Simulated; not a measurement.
# CaAl4O: what a guessed cell relaxes into, part 3 of 4

Aim: relax a trial structure of CaAl4O and see where it ends.

DFT PBE, scalar-relativistic, plane waves, PAW.

**5. Spin check on a coarse mesh**

Input file input.yaml:

```yaml
crystal:
  lattice:
    - [0.0, 5.6066232452, 5.6066232452]
    - [5.6066232452, 0.0, 5.6066232452]
    - [5.6066232452, 5.6066232452, 0.0]
  atoms:
    - { symbol: Ca, position: [0.25, 0.25, 0.25] }
    - { symbol: Ca, position: [0.0, 0.0, 0.0] }
    - { symbol: Al, position: [0.125, 0.125, 0.125] }
    - { symbol: Al, position: [0.125, 0.125, 0.625] }
    - { symbol: Al, position: [0.125, 0.625, 0.125] }
    - { symbol: Al, position: [0.625, 0.125, 0.125] }
    - { symbol: Al, position: [0.625, 0.625, 0.625] }
    - { symbol: Al, position: [0.625, 0.625, 0.125] }
    - { symbol: Al, position: [0.625, 0.125, 0.625] }
    - { symbol: Al, position: [0.125, 0.625, 0.625] }
    - { symbol: O, position: [0.5, 0.5, 0.5], spin: 1.0 }
    - { symbol: O, position: [0.75, 0.75, 0.75], spin: 1.0 }
basis:
  ecutwfc: 420
kpoints:
  mp_grid: { grid: [4, 4, 4] }
hamiltonian:
  xc: pbe
scf:
  occupations: { method: gaussian, width: 0.1 }
  lower_state_search: "off"
output:
  forces: true
  stress: true
  eigenvalues: true
  populations: true
magnetization:
  spin_polarized: true
```

Command:

```bash
dft run input.yaml --threads 1 --pin off --max-ram 2560MiB --backend cpu --events-out ev --progress --plain --runs-dir out
```

The program printed, shortened:

```text
[...]
SCF converged after 26 iterations
Magnetization: 0.3034 μB (28.1517 up, 27.8483 down)
Absolute magnetization: 0.3881 μB (∫|ρ↑−ρ↓|, with the PAW one-centre terms)
Spin contamination: 0.0061 ħ² per cell (⟨S²⟩ above its minimum at these occupations)
[...]
Free energy (F): -9048.022309 eV
[...]
E sigma→0 (E₀):  -9047.997543 eV
Entropy (-TS):   -0.049533 eV (-4.128 meV/atom)
Fermi energy:    2.685765 eV
[...]
  site symbol       q [e]    m [muB]
     0     Ca      8.3590    -0.0003
     1     Ca      8.3590    -0.0003
     2     Al      3.6348    -0.0091
     3     Al      3.6348    -0.0091
     4     Al      3.6348    -0.0091
     5     Al      3.6348    -0.0091
     6     Al      2.5407     0.0443
     7     Al      2.5407     0.0443
     8     Al      2.5407     0.0443
     9     Al      2.5407     0.0443
    10      O      6.6841     0.0835
    11      O      6.6841     0.0835
  spilling = 0.021638 (of n_electrons = 56.000000)
```

It took 2 min on 1 thread of Intel Xeon at 2.50GHz (Skylake/Cascade Lake), shared host; peak memory 0.7 GiB.

By site:

```
atom  moment in the atom's sphere (μB)  Löwdin electrons
 Ca1                              0.00              8.36
 Ca2                              0.00              8.36
 Al3                              0.00              3.63
 Al4                              0.00              3.63
 Al5                              0.00              3.63
 Al6                              0.00              3.63
 Al7                              0.02              2.54
 Al8                              0.02              2.54
 Al9                              0.02              2.54
Al10                              0.02              2.54
 O11                              0.08              6.68
 O12                              0.08              6.68
```

The Löwdin counts miss 1.21 of the 56 electrons, which the atomic orbitals do not span, so they are no charges.

The same cell is solved with trial moments on O. The largest site moment that stays is 0.08 μB and the cell's total 0.30 μB. The workflow keeps spin only above 0.25 μB on a site, so the next run goes without spin, although a moment survived, so a magnetic state may lie a little lower.

**6. Relaxation on the finer mesh**

The end of the coarse run is made exact in the group found at a tolerance of 0.06 Å and reduced to its primitive cell.

input.yaml, as its differences from that of step 5:

```diff
@@ -16,4 +16,4 @@
     - { symbol: Al, position: [0.125, 0.625, 0.625] }
-    - { symbol: O, position: [0.5, 0.5, 0.5], spin: 1.0 }
-    - { symbol: O, position: [0.75, 0.75, 0.75], spin: 1.0 }
+    - { symbol: O, position: [0.5, 0.5, 0.5] }
+    - { symbol: O, position: [0.75, 0.75, 0.75] }
 basis:
@@ -21,3 +21,3 @@
 kpoints:
-  mp_grid: { grid: [4, 4, 4] }
+  mp_grid: { grid: [6, 6, 6] }
 hamiltonian:
@@ -26,3 +26,2 @@
   occupations: { method: gaussian, width: 0.1 }
-  lower_state_search: "off"
 output:
@@ -31,4 +30,10 @@
   eigenvalues: true
-  populations: true
-magnetization:
-  spin_polarized: true
+  write_density: true
+  write_potential: true
+  elf: true
+  volumetric_format: npy
+relax:
+  adjacent_minimum: "off"
+  f_tol: 0.01
+  max_steps: 80
+  cell: { stress_tol: 0.05 }
```

Command:

```bash
dft run input.yaml --threads 1 --pin off --max-ram 2560MiB --backend cpu --events-out ev --progress --plain --runs-dir out
```

The program printed:

```text
Warning: RAYON_NUM_THREADS=1 ignored (pool sized by the plan → 1); use --threads N
[... 10 set-up lines as earlier in the session ...]
Crystal: 12 atoms, lattice volume = 352.480 Å³
Basis set: ecut = 420 eV, 6855 PW (Γ), exchange–correlation on 108×108×108 points (8 copies of the dense FFT grid, shifted against one another)
Bands: 40, of which v1, the nominal top of the filled ones, is band 28 counted from 1 (27 counted from 0)
[... 1 set-up line as earlier in the session ...]
Space group: Fd-3m (ITA 227), of the structure as read, at distance tolerance 7.1e-5 Å
k-points: 16 of 216
[... 10 set-up lines as earlier in the session ...]
SCF iter   1: F=—  HF=-9048.160231 eV  |F-HF|=—  |Δ(HF+E_count)|=         —  Δρ=1.33e-2  dr2=1.95e0  ethr=1.77e-3  ⟨swp⟩=12.5  Hψ=4138  notcnv=0
preconditioner: auto → Kerker (q_TF=auto, 2.008 Å⁻¹)  [metal: Δε(μ)=0.010 eV  Ē_g=4.041 eV  σ=0.100 eV  W_gap=0.06  n_scr=58 (ndim 8)  ℏωp=11.9 eV  f_vac=0.000  D(μ)=12.64/eV (n_scr^D=112)]
SCF iter   2: F=—  HF=-9048.006256 eV  |F-HF|=—  |Δ(HF+E_count)|=   1.54e-1  Δρ=2.76e-3  dr2=7.05e-2  ethr=1.77e-3  ⟨swp⟩=2.0  Hψ=873  notcnv=0  defer=46
SCF iter   3: F=—  HF=-9047.999082 eV  |F-HF|=—  |Δ(HF+E_count)|=   7.17e-3  Δρ=1.95e-3  dr2=1.58e-2  ethr=1.26e-4  ⟨swp⟩=1.4  Hψ=634  notcnv=0  defer=51
SCF iter   4: F=—  HF=-9047.996664 eV  |F-HF|=—  |Δ(HF+E_count)|=   2.42e-3  Δρ=4.07e-4  dr2=1.04e-3  ethr=2.82e-5  ⟨swp⟩=2.0  Hψ=901  notcnv=0  defer=51
SCF iter   5: F=—  HF=-9047.996807 eV  |F-HF|=—  |Δ(HF+E_count)|=   1.42e-4  Δρ=1.67e-4  dr2=1.39e-4  ethr=1.86e-6  ⟨swp⟩=3.0  Hψ=1062  notcnv=0  defer=51
SCF iter   6: F=—  HF=-9047.996826 eV  |F-HF|=—  |Δ(HF+E_count)|=   1.90e-5  Δρ=6.42e-5  dr2=3.61e-5  ethr=2.49e-7  ⟨swp⟩=3.0  Hψ=1083  notcnv=0  defer=51
SCF iter   7: F=—  HF=-9047.996777 eV  |F-HF|=—  |Δ(HF+E_count)|=   4.85e-5  Δρ=1.37e-5  dr2=1.08e-6  ethr=6.44e-8  ⟨swp⟩=2.0  Hψ=847  notcnv=0  defer=53
SCF iter   8: F=-9047.996778 eV  HF=-9047.996778 eV  |F-HF|=3.32e-9  |Δ(HF+E_count)|=   5.45e-7  Δρ=3.58e-6  dr2=7.31e-8  ethr=1.79e-10  ⟨swp⟩=16.8  Hψ=4700  notcnv=0
SCF 1 converged in 8 iterations: F = -9047.996778 eV  dr2 = 7.31e-8
relax step   1: F+E_penalty+E_count = -9047.99677766 eV  Δ(F+E_penalty+E_count) = +0.000e0 eV  max|allowed force component| = 5.166e-17 eV/Å  Δτ_max = 0.0000 Å  P = +0.318 GPa  Ω = 352.480 Å³  (8 SCF iters, dr2 threshold 1.00e-7 eV, accepted)
Crystal: 12 atoms, lattice volume = 355.766 Å³
Basis set: ecut = 420 eV, 6879 PW (Γ), exchange–correlation on 108×108×108 points (8 copies of the dense FFT grid, shifted against one another)
[... 2 set-up lines as earlier in the session ...]
iter 1 solved again at ethr=1.89e-4 eV; its pass at ethr=3.10e-3 eV (dr2=1.06e-1 eV) is discarded
SCF iter   1: F=—  HF=-9048.008825 eV  |F-HF|=—  |Δ(HF+E_count)|=         —  Δρ=2.98e-3  dr2=1.09e-1  ethr=1.89e-4  ⟨swp⟩=1.0  Hψ=2610  notcnv=0
preconditioner: auto → Kerker (q_TF=auto, 2.005 Å⁻¹)  [metal: Δε(μ)=0.027 eV  Ē_g=3.892 eV  σ=0.100 eV  W_gap=0.15  n_scr=58 (ndim 8)  ℏωp=11.8 eV  f_vac=0.000  D(μ)=13.78/eV (n_scr^D=112)]
SCF iter   2: F=—  HF=-9048.000994 eV  |F-HF|=—  |Δ(HF+E_count)|=   7.83e-3  Δρ=6.46e-4  dr2=8.48e-3  ethr=1.89e-4  ⟨swp⟩=1.0  Hψ=640  notcnv=0
SCF iter   3: F=—  HF=-9048.000297 eV  |F-HF|=—  |Δ(HF+E_count)|=   6.96e-4  Δρ=2.16e-4  dr2=3.93e-4  ethr=1.51e-5  ⟨swp⟩=1.2  Hψ=644  notcnv=0
SCF iter   4: F=—  HF=-9048.000229 eV  |F-HF|=—  |Δ(HF+E_count)|=   6.84e-5  Δρ=6.59e-5  dr2=2.81e-5  ethr=7.01e-7  ⟨swp⟩=2.8  Hψ=985  notcnv=0
SCF iter   5: F=—  HF=-9048.000177 eV  |F-HF|=—  |Δ(HF+E_count)|=   5.20e-5  Δρ=2.03e-5  dr2=2.07e-6  ethr=5.02e-8  ⟨swp⟩=2.7  Hψ=946  notcnv=0
SCF iter   6: F=—  HF=-9048.000177 eV  |F-HF|=—  |Δ(HF+E_count)|=   4.10e-7  Δρ=7.70e-6  dr2=3.12e-7  ethr=4.50e-10  ⟨swp⟩=11.9  Hψ=4659  notcnv=0
SCF iter   7: F=-9048.000177 eV  HF=-9048.000177 eV  |F-HF|=1.80e-8  |Δ(HF+E_count)|=   2.64e-8  Δρ=1.85e-6  dr2=2.23e-8  ethr=4.50e-10  ⟨swp⟩=8.2  Hψ=3338  notcnv=0
SCF 2 converged in 7 iterations: F = -9048.000177 eV  dr2 = 2.23e-8
relax step   2: F+E_penalty+E_count = -9048.00017747 eV  Δ(F+E_penalty+E_count) = -3.400e-3 eV  max|allowed force component| = 1.808e-16 eV/Å  Δτ_max = 0.0000 Å  P = +0.189 GPa  Ω = 355.766 Å³  energy of the carried Pulay correction = -1.789e-3 eV  (7 SCF iters, dr2 threshold 2.52e-7 eV, accepted)
Crystal: 12 atoms, lattice volume = 360.711 Å³
Basis set: ecut = 420 eV, 7119 PW (Γ), exchange–correlation on 108×108×108 points (8 copies of the dense FFT grid, shifted against one another)
iter 1 solved again at ethr=4.10e-4 eV; its pass at ethr=3.10e-3 eV (dr2=2.30e-1 eV) is discarded
SCF iter   1: F=—  HF=-9048.019380 eV  |F-HF|=—  |Δ(HF+E_count)|=         —  Δρ=4.37e-3  dr2=2.37e-1  ethr=4.10e-4  ⟨swp⟩=1.0  Hψ=2667  notcnv=0
preconditioner: auto → Kerker (q_TF=auto, 2.000 Å⁻¹)  [metal: Δε(μ)=0.017 eV  Ē_g=3.872 eV  σ=0.100 eV  W_gap=0.10  n_scr=58 (ndim 8)  ℏωp=11.7 eV  f_vac=0.000  D(μ)=13.51/eV (n_scr^D=112)]
SCF iter   2: F=—  HF=-9048.002165 eV  |F-HF|=—  |Δ(HF+E_count)|=   1.72e-2  Δρ=9.11e-4  dr2=1.82e-2  ethr=4.10e-4  ⟨swp⟩=1.0  Hψ=640  notcnv=0
SCF iter   3: F=—  HF=-9048.000646 eV  |F-HF|=—  |Δ(HF+E_count)|=   1.52e-3  Δρ=3.58e-4  dr2=7.88e-4  ethr=3.25e-5  ⟨swp⟩=1.2  Hψ=644  notcnv=0
SCF iter   4: F=—  HF=-9048.000510 eV  |F-HF|=—  |Δ(HF+E_count)|=   1.36e-4  Δρ=1.25e-4  dr2=1.06e-4  ethr=1.41e-6  ⟨swp⟩=2.1  Hψ=967  notcnv=0
SCF iter   5: F=—  HF=-9048.000508 eV  |F-HF|=—  |Δ(HF+E_count)|=   2.16e-6  Δρ=3.51e-5  dr2=5.65e-6  ethr=1.89e-7  ⟨swp⟩=1.6  Hψ=749  notcnv=0
SCF iter   6: F=—  HF=-9048.000454 eV  |F-HF|=—  |Δ(HF+E_count)|=   5.38e-5  Δρ=1.69e-5  dr2=1.74e-6  ethr=1.01e-8  ⟨swp⟩=2.7  Hψ=1016  notcnv=0
SCF iter   7: F=—  HF=-9048.000454 eV  |F-HF|=—  |Δ(HF+E_count)|=   1.02e-8  Δρ=4.98e-6  dr2=1.89e-7  ethr=3.10e-9  ⟨swp⟩=2.0  Hψ=948  notcnv=0
SCF iter   8: F=-9048.000454 eV  HF=-9048.000454 eV  |F-HF|=2.02e-10  |Δ(HF+E_count)|=   8.56e-9  Δρ=3.28e-7  dr2=7.00e-10  ethr=1.59e-10  ⟨swp⟩=9.7  Hψ=3601  notcnv=0
SCF 3 converged in 8 iterations: F = -9048.000454 eV  dr2 = 7.00e-10
relax step   3: F+E_penalty+E_count = -9048.00045407 eV  Δ(F+E_penalty+E_count) = -2.766e-4 eV  max|allowed force component| = 8.172e-17 eV/Å  Δτ_max = 0.0000 Å  P = +0.003 GPa  Ω = 360.711 Å³  energy of the carried Pulay correction = -4.450e-3 eV  (8 SCF iters, dr2 threshold 8.93e-8 eV, accepted)
Initial wavefunctions: pseudopotential atomic-orbital guess (no wavefunctions were taken with the density)
iter 1 solved again at ethr=1.19e-5 eV; its pass at ethr=3.10e-3 eV (dr2=6.64e-3 eV) is discarded
SCF iter   1: F=—  HF=-9048.005280 eV  |F-HF|=—  |Δ(HF+E_count)|=         —  Δρ=8.29e-5  dr2=5.05e-6  ethr=1.19e-5  ⟨swp⟩=2.5  Hψ=5212  notcnv=0
eigensolver tolerance schedule: the retry pair's looser diagonalisation over-reported the residual by 1312.69 of it (diagonalisation noise at an unbounded share of the residual, at the tolerance the schedule requests for it); recorded, not acted on — ethr = c·dr2/N_el stays at c = 1.0e-1
preconditioner: auto → Kerker (q_TF=auto, 2.000 Å⁻¹)  [metal: Δε(μ)=0.022 eV  Ē_g=3.825 eV  σ=0.100 eV  W_gap=0.12  n_scr=58 (ndim 8)  ℏωp=11.7 eV  f_vac=0.000  D(μ)=14.71/eV (n_scr^D=112)]
SCF iter   2: F=—  HF=-9048.005318 eV  |F-HF|=—  |Δ(HF+E_count)|=   3.82e-5  Δρ=3.86e-5  dr2=6.11e-7  ethr=9.03e-9  ⟨swp⟩=2.9  Hψ=1165  notcnv=0
SCF iter   3: F=—  HF=-9048.005347 eV  |F-HF|=—  |Δ(HF+E_count)|=   2.83e-5  Δρ=9.17e-6  dr2=5.79e-8  ethr=1.09e-9  ⟨swp⟩=2.0  Hψ=969  notcnv=0
SCF iter   4: F=—  HF=-9048.005348 eV  |F-HF|=—  |Δ(HF+E_count)|=   1.54e-6  Δρ=1.46e-6  dr2=2.61e-9  ethr=1.03e-10  ⟨swp⟩=2.0  Hψ=966  notcnv=0
iter 5 did not close the SCF: its close was put off for the readings that it lacked (scf_convergence_deferred on its scf_iter line)
SCF iter   5: F=-9048.005348 eV  HF=-9048.005348 eV  |F-HF|=6.37e-11  |Δ(HF+E_count)|=   1.78e-8  Δρ=1.30e-7  dr2=1.04e-10  ethr=4.67e-12  ⟨swp⟩=2.1  Hψ=982  notcnv=0
SCF iter   6: F=-9048.005348 eV  HF=-9048.005348 eV  |F-HF|=1.27e-11  |Δ(HF+E_count)|=  1.82e-12  Δρ=3.85e-8  dr2=1.79e-11  ethr=1.00e-12  ⟨swp⟩=6.8  Hψ=3064  notcnv=0
SCF 4 converged in 6 iterations: F = -9048.005348 eV  dr2 = 1.79e-11
relax step   4: F+E_penalty+E_count = -9048.00534831 eV  Δ(F+E_penalty+E_count) = -4.894e-3 eV  max|allowed force component| = 9.252e-17 eV/Å  Δτ_max = 0.0000 Å  P = +0.027 GPa  Ω = 360.711 Å³  stress off target by 2.71e-2 GPa  SCF on the basis re-selected at this cell (its energy is not comparable with the rows above)  (6 SCF iters)
basis re-selected at this cell: Δ(F+E_penalty+E_count) = -4.894e-3 eV, ΔP = +0.024 GPa vs the last step (what re-selecting the basis moved, of the pressure what is left beyond the Pulay correction that the steps carried, after the strain that the cell walked since its last selection, with what the two solves' SCF thresholds leave and, on support functions, any second-order correction that the steps lacked; it is no measure of the basis error at this ecutwfc). This SCF's stress stands 2.71e-2 GPa from its target on what of the cell is left free (relax.cell.stress_tol is 5.00e-2 GPa) and its largest allowed force component is 9.25e-17 eV/Å (relax.f_tol is 1.00e-2 eV/Å): within both
SCF converged after 6 iterations
Free energy (F): -9048.005348 eV
Harris-Foulkes:  -9048.005348 eV  (|F-HF|=1.27e-11)
Internal energy: -9047.931763 eV  (E = F + TS)
E sigma→0 (E₀):  -9047.968556 eV
Entropy (-TS):   -0.073585 eV (-6.132 meV/atom)
Fermi energy:    2.557780 eV
--- Per-component energies (eV) ---
  E_band       = -444.450645
  E_kinetic    = 1047.172216
  E_local      = -3326.505331  (includes V_loc(G=0)·N_el)
  E_nonlocal   = 317.806062
  E_hartree    = 1236.032660
  E_xc         = -714.939504
  E_vxc        = -728.584154  (∫ρ·V_xc dr)
  E_paw        = -5767.782518  (= ΣΔE_a)
  E_vpaw       = -226.409225  (= ΣTr[D̂ρ^β])
  E_aug_tail   = 0.004552  (compensation charges beyond the density's cutoff)
  E_ewald      = -1839.719899
  E_smearing   = -0.073585  (= −TS)
  E_closure    = 0.000000  (closes the sum)
  Σ components = -9048.005348   (vs F -9048.005348, Δ=0.00e0)
--- Forces (eV/Å), atoms counted from 1 ---
  atom   1  Ca     0.00000000     0.00000000     0.00000000
  atom   2  Ca    -0.00000000    -0.00000000    -0.00000000
  atom   3  Al    -0.00000000    -0.00000000     0.00000000
  atom   4  Al     0.00000000    -0.00000000    -0.00000000
  atom   5  Al     0.00000000    -0.00000000     0.00000000
  atom   6  Al     0.00000000    -0.00000000    -0.00000000
  atom   7  Al     0.00000000    -0.00000000     0.00000000
  atom   8  Al     0.00000000    -0.00000000    -0.00000000
  atom   9  Al     0.00000000    -0.00000000    -0.00000000
  atom  10  Al     0.00000000    -0.00000000    -0.00000000
  atom  11  O      0.00000000     0.00000000     0.00000000
  atom  12  O     -0.00000000    -0.00000000    -0.00000000
  max |Σ_I F_I| component: 3.01e-17 eV/Å
--- Stress (GPa, compression-positive) ---
        0.027073      -0.000000      -0.000000
       -0.000000       0.027073      -0.000000
       -0.000000      -0.000000       0.027073
  P = ⅓ Tr σ = 0.0271 GPa (0.271 kbar)
--- Band table (eV; the first three rows and the last of 16) ---
  k-point 0: bands = ["-38.3896", "-38.3868", "-19.6320", "-19.6320", "-19.6320", "-19.6134", "-19.6134", "-19.6134", "-14.0532", "-14.0165", "-3.3121", "-1.7433", "-1.7433", "-1.7433", "-0.9844", "-0.9844", "-0.9844", "-0.4613", "-0.4613", "-0.4613", "0.0455", "1.2132", "1.2513", "1.2513", "1.6954", "1.6954", "1.6954", "2.5019", "2.5019", "2.5019", "3.6198", "3.6198", "3.6198", "4.4902", "4.4902", "4.6165", "4.6165", "4.6165", "5.1126", "5.1126"]
  k-point 1: bands = ["-38.3895", "-38.3869", "-19.6321", "-19.6321", "-19.6312", "-19.6143", "-19.6133", "-19.6133", "-14.0514", "-14.0183", "-3.2487", "-1.8430", "-1.7352", "-1.7352", "-1.0712", "-1.0536", "-1.0536", "-0.4236", "-0.4236", "-0.4175", "-0.0850", "1.3639", "1.3639", "1.4111", "1.7386", "1.7386", "2.0526", "2.2874", "2.5237", "2.5237", "3.5380", "3.6157", "3.6157", "4.0206", "4.0206", "4.5579", "4.5579", "4.6367", "5.1836", "5.3428"]
  k-point 2: bands = ["-38.3891", "-38.3872", "-19.6322", "-19.6322", "-19.6292", "-19.6163", "-19.6132", "-19.6132", "-14.0470", "-14.0227", "-3.0864", "-2.0825", "-1.7109", "-1.7109", "-1.1885", "-1.1885", "-1.1487", "-0.7020", "-0.3471", "-0.3471", "0.1551", "1.5659", "1.5659", "1.8036", "1.8195", "1.8887", "1.8887", "2.5199", "2.5199", "2.7814", "3.3436", "3.5230", "3.5230", "3.6223", "3.6223", "4.5302", "4.5302", "4.6541", "5.0638", "5.0638"]
  k-point 15: bands = ["-38.3882", "-38.3882", "-19.6325", "-19.6325", "-19.6227", "-19.6227", "-19.6129", "-19.6129", "-14.0348", "-14.0348", "-2.5487", "-2.5487", "-1.8893", "-1.8893", "-1.3709", "-1.3709", "-0.8666", "-0.8666", "-0.2217", "-0.2217", "0.6289", "0.6289", "1.9520", "1.9520", "2.4081", "2.4081", "2.6313", "2.6313", "2.7766", "2.7766", "3.0682", "3.0682", "3.2984", "3.2984", "3.5677", "3.5677", "4.7339", "4.7339", "5.1126", "5.1126"]
--- Relaxed structure (3 steps of the walk, 3 accepted, 1 SCFs on fresh bases) ---
  F+E_penalty+E_count = -9048.00534831 eV   max|allowed force component| = 9.252e-17 eV/Å   (the final SCF, on the basis selected at the relaxed cell)
  cell:  # Å, volume = 360.7107 Å³
    - [-1.1082434171547909e-33, 5.6499293273742355, 5.6499293273742355]
    - [5.6499293273742355, -8.407363854277724e-34, 5.6499293273742355]
    - [5.6499293273742355, 5.6499293273742355, -1.2738430082238982e-35]
  atoms:
    - { symbol: Ca, position: [0.25, 0.25, 0.25] }
    - { symbol: Ca, position: [2.736627952202922e-33, -2.3719768099926545e-33, -1.7949877183442216e-33] }
    - { symbol: Al, position: [0.125, 0.125, 0.125] }
    - { symbol: Al, position: [0.125, 0.125, 0.6249999999999999] }
    - { symbol: Al, position: [0.125, 0.6249999999999999, 0.125] }
    - { symbol: Al, position: [0.6249999999999999, 0.125, 0.125] }
    - { symbol: Al, position: [0.6249999999999999, 0.6249999999999999, 0.6249999999999999] }
    - { symbol: Al, position: [0.6249999999999999, 0.6249999999999999, 0.125] }
    - { symbol: Al, position: [0.6249999999999999, 0.125, 0.6249999999999998] }
    - { symbol: Al, position: [0.125, 0.6249999999999999, 0.6249999999999998] }
    - { symbol: O, position: [0.5, 0.5, 0.5] }
    - { symbol: O, position: [0.75, 0.75, 0.75] }
```

Wall time 2.4 min (1 thread of Intel Xeon at 2.50GHz (Skylake/Cascade Lake), shared host); peak memory 0.64 GiB.

The steps of the relaxation:

| step | energy from step 1 (eV/cell) | largest force component (eV/Å) | pressure (GPa) | volume (Å³) |
| --- | --- | --- | --- | --- |
| 1 | 0.0000 | 0.0000 | 0.32 | 352.48 |
| 2 | -0.0034 | 0.0000 | 0.19 | 355.77 |
| 3 | -0.0037 | 0.0000 | 0.00 | 360.71 |
| 4 | -0.0086 | 0.0000 | 0.03 | 360.71 |

Step 1 is the start. Step 4 repeats the geometry before it on a plane-wave basis chosen anew for that cell, so its energy need not be comparable with the rows above.

|  | before | after | change |
| --- | --- | --- | --- |
| a (Å) | 7.929 | 7.990 | +0.8 % |
| b (Å) | 7.929 | 7.990 | +0.8 % |
| c (Å) | 7.929 | 7.990 | +0.8 % |
| volume (Å³/atom) | 29.37 | 30.06 | +2.3 % |
| shortest distance (Å) | 2.428 | 2.446 | +0.8 % |
| space group (0.01 Å) | Fd-3m | Fd-3m | same |

Forces and stress were held to the start's 48 operations: a distortion of lower symmetry was not tested.

Density in a lattice plane of the grid's cell (edges 7.99 and 7.99 Å, at 0.125 of the third edge), which holds Al.

Ten even steps from ' ' (0.04 e/Å³) to '@' (0.99 e/Å³):
```
##--........                      ........::**@@
++--..                                      ::++
::::..                                        ..
........                                      ..
..::::....              ........              ..
............            ..      ..            ..
....      ....          ..        ..            
....      ....            ..        ..          
  ..............            ..      ..          
    ....::::....              ........          
      ..........                                
        ..::::..                                
        ..--++++::                              
  ........--##@@**::........                    
............--####--..............            ..
....  ..::::..::::::....::..  ......          ..
....      ......    ....::..      ....        ..
....      ......        ....      ..::....    ..
..::::..  ......          ......  ..::....::::::
--..............            ..............--####
```
Columns run along the first of these edges and rows up along the second, over one cell in 24 and 20 even steps from the bottom left corner. Atoms in the plane (fractional): Al at (0.12, 0.12), Al at (0.12, 0.62), Al at (0.62, 0.12), Al at (0.62, 0.62).

ELF in the same plane.

Ten even steps from '0' (0.09) to '9' (0.90):
```
620488876322235788850157
520035654222222346641014
000012332234554222332100
333443222358999752222344
888887422379999997322478
842389742369964599732379
824817973259957948973258
971842885237984975995237
798324897323799546996324
478888887422379999997322
234433344322225799985322
321000000123322345543223
653002541014664322222245
888402675105888753222367
988840266204888987422478
831375101104741279742369
834827720004835817851137
772843973115871853840002
157313896324797214740111
204888987422478988840266
```
Columns run along the first of these edges and rows up along the second, over one cell in 24 and 20 even steps from the bottom left corner. Atoms in the plane (fractional): Al at (0.12, 0.12), Al at (0.12, 0.62), Al at (0.62, 0.12), Al at (0.62, 0.62).

Both are smooth fields of the valence electrons: close to the nuclei they are not physical.

Outside the cores ELF peaks at 0.90 beside Al, off the lines to its neighbours, 1.0 Å from Al; 0.83 in the shell around O, 0.7 Å from O; 0.70 on the Al–O line, 0.8 Å from Al.

(Continued in part 4 of 4.)
